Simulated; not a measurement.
# Si2Ni (Fm-3m): test of the smearing width, by script

How much does the smearing width move the energy of Si2Ni (Fm-3m)? The task is a test of the smearing width, for Si2Ni (Fm-3m).

Program: an electronic-structure code, driven from Python. Level of theory: DFT revPBE+D3(BJ) with three-body term, plane waves, norm-conserving potentials. These are calculated values, not measurements.

### 1 Starting point

The structure is cubic, space group Fm-3m (No. 225). Conventional cell: a = 5.406 Å, b = 5.406 Å, c = 5.406 Å, α = 90.00°, β = 90.00°, γ = 90.00°. Around Si (site symmetry -43m) lie 4 Ni at 2.34 Å. Around Ni (site symmetry m-3m) lie 8 Si at 2.34 Å.

No structure file is read: the coordinates are typed or built in the script.

### 2 The script

smear_si2ni.py

```python
"""Smearing width test for Si2Ni."""

import dft as az
from tabulate import tabulate


def main() -> None:
    lattice = az.Lattice.of(
        [0.0, 2.703, 2.703],
        [2.703, 0.0, 2.703],
        [2.703, 2.703, 0.0],
    )
    sites = [
        ("Si", [0.25, 0.25, 0.25]),
        ("Si", [0.75, 0.75, 0.75]),
        ("Ni", [0.0, 0.0, 0.0]),
    ]
    cell = az.Crystal(lattice=lattice)
    for symbol, position in sites:
        cell = cell.atom(symbol, position)
    cell = cell.moments(Ni=1.0)

    calculation = (
        cell.calculation()
        .eigensolver("davidson")
        .kpoints(6, center="gamma")
        .pseudopotentials("nc")
        .accuracy("medium")
        .scf(extra_bands=2)
        .functional("revpbe", dispersion="d3bjatm")
        .spin(az.SpinTreatment.COLLINEAR)
        .forces()
        .stress()
    )

    rows = []
    for value in [0.25, 0.15, 0.1, 0.05, 0.025]:
        report = calculation.occupations("cold", width=value).run(threads=1, pin="off").report
        rows.append((value, report["free_energy_ev"] / len(report["lattice"]["sites"]), report["n_iterations"], sum(report["stress_gpa"][i][i] for i in range(3)) / 3, max(abs(f) for row in report["forces_ev_ang"] for f in row), report["magnetization_mub"], report["n_kpoints"]))

    print(tabulate(rows, headers=["width (eV)", "F/atom (eV)", "iterations", "P (GPa)", "max component (eV/A)", "moment (muB)", "k-points"], floatfmt=".4f", tablefmt="github"))

    # differences from the last row
    for row in rows[:-1]:
        shift = 1000 * (row[1] - rows[-1][1])
        print(f"{row[0]}: {shift:+.2f} meV/atom" + ("  (within 2 meV)" if abs(shift) < 2 else ""))


if __name__ == "__main__":
    main()
```

### 3 The input behind the calls

The engine receives this input (first run):

```yaml
crystal:
  lattice:
    - [0.0, 2.703, 2.703]
    - [2.703, 0.0, 2.703]
    - [2.703, 2.703, 0.0]
  atoms:
    - { symbol: Si, position: [0.25, 0.25, 0.25] }
    - { symbol: Si, position: [0.75, 0.75, 0.75] }
    - { symbol: Ni, position: [0.0, 0.0, 0.0] }
accuracy: medium
kpoints:
  mp_grid:
    grid: [6, 6, 6]
    shift: [0.0, 0.0, 0.0]
hamiltonian:
  xc: revpbe
  dispersion: d3bjatm
  pseudopotentials:
    kind: nc
magnetization:
  spin_polarized: true
  per_species:
    Ni: 1.0
scf:
  n_extra_bands: 2
  occupations:
    method: cold
    width: 0.25
  eigensolver:
    kind: davidson
output:
  forces: true
  stress: true
```

### 4 Launch

Command:

```
> python smear_si2ni.py
```

Log:

```text
DeckWarning: basis.ecutwfc = 1400 eV, auto-derived from the records' recommended cutoffs: set by Ni (normal level)
DeckWarning: the band count 15 (scf.n_extra_bands) hosts the net moment |M| = 1.0000 μB (N_el = 26) but caps the reachable moment at 2·n_bands − N_el = 4.0000 μB, below the 18 bands that the automatic rule leaves for it — a moment growing past the seed, or the majority channel's smearing tail, pins there with fewer empty majority states than that count leaves; raise or omit scf.n_extra_bands unless the cap is intended
RunWarning: the starting moments were not kept: the SCF closed with an absolute magnetisation of 5.5e-6 μB, where they sum to 1 μB in size (1 site). That is at most 0.1 of that sum. Measured as dr2_m measures the in/out step, that magnetisation stands 5.8e-12 eV from none, at or under the dr2_threshold of 1.0e-7 eV: it is no larger than a step whose dr2_m would equal this threshold. The system [...]
|   width (eV) |   F/atom (eV) |   iterations |   P (GPa) |   max component (eV/A) |   moment (muB) |   k-points |
|--------------|---------------|--------------|-----------|------------------------|----------------|------------|
|       0.2500 |    -1623.6165 |           15 |   -4.7890 |                 0.0000 |         0.0000 |         16 |
|       0.1500 |    -1623.6154 |           16 |   -4.8401 |                 0.0000 |        -0.0000 |         16 |
|       0.1000 |    -1623.6149 |           17 |   -4.8312 |                 0.0000 |         0.0000 |         16 |
|       0.0500 |    -1623.6144 |           17 |   -4.8288 |                 0.0000 |         0.0804 |         16 |
|       0.0250 |    -1623.6144 |           17 |   -4.8893 |                 0.0000 |         0.0833 |         16 |
0.25: -2.17 meV/atom
0.15: -1.04 meV/atom  (within 2 meV)
0.1: -0.53 meV/atom  (within 2 meV)
0.05: -0.08 meV/atom  (within 2 meV)
```

(Warnings from the package without file and line, shortened, repeats left out.)

It took 38 s on 1 thread of Arm Neoverse V2, shared host; peak memory 0.49 GiB.

### 5 What changed from run to run

The engine's inputs for some of the other runs:

Run 3, against run 1:

```diff
@@ -28 +28 @@
-    width: 0.25
+    width: 0.1
```

Run 4, against run 1:

```diff
@@ -28 +28 @@
-    width: 0.25
+    width: 0.05
```

Run 5, against run 1:

```diff
@@ -28 +28 @@
-    width: 0.25
+    width: 0.025
```

### 6 What each run gave

From the records of these 5 runs:

```tsv
run	width (eV)	energy from run 5 (meV/atom)	the same at zero width (meV/atom)	pressure (GPa)	moment (μB/cell)	SCF cycles	CPU time (s)
1	0.25	-2.17	-1.19	-4.79	0.00	15	8
2	0.15	-1.04	-0.57	-4.84	0.00	16	7.1
3	0.1	-0.53	-0.24	-4.83	0.00	17	7.3
4	0.05	-0.08	-0.07	-4.83	0.08	17	7.4
5	0.025	0.00	0.00	-4.89	0.08	17	7.7
```

Energies are free energies F = E - TS of the smeared occupations. 

### 7 Results

| quantity | value |
| --- | --- |
| runs compared | 5 |
| last run but one, from the last | -0.08 meV/atom |
| within 5 meV/atom of the last run from | 0.25 |

What this shows: Going from 0.025 to 0.25 eV changes F by -2.2 meV an atom. This scheme is built to cancel the term in the square of the width, so the shifts stay small and are partly the mesh's error. The pressure moves from -4.89 to -4.79 GPa. The SCF didn't keep the moments it started from (some shrank, vanished or turned); what is printed is the state reached. Such functionals run on norm-conserving files made under PBE, which can move pressures by some GPa. For a metal this k-point mesh is coarse: on a finer one energies can move by several to tens of meV an atom and pressures by half a GPa or more, differences at one mesh by less. The overall sign of a collinear moment is arbitrary, and semilocal functionals can give small moments to compounds that are paramagnetic. Forces vanish by symmetry here and test nothing. The narrowest width needs the finest mesh, so the last row is no converged reference. Pressure is positive in compression. The starting moments were not kept in at least one run, so it stands on a weaker or other magnetic state than the one typed.
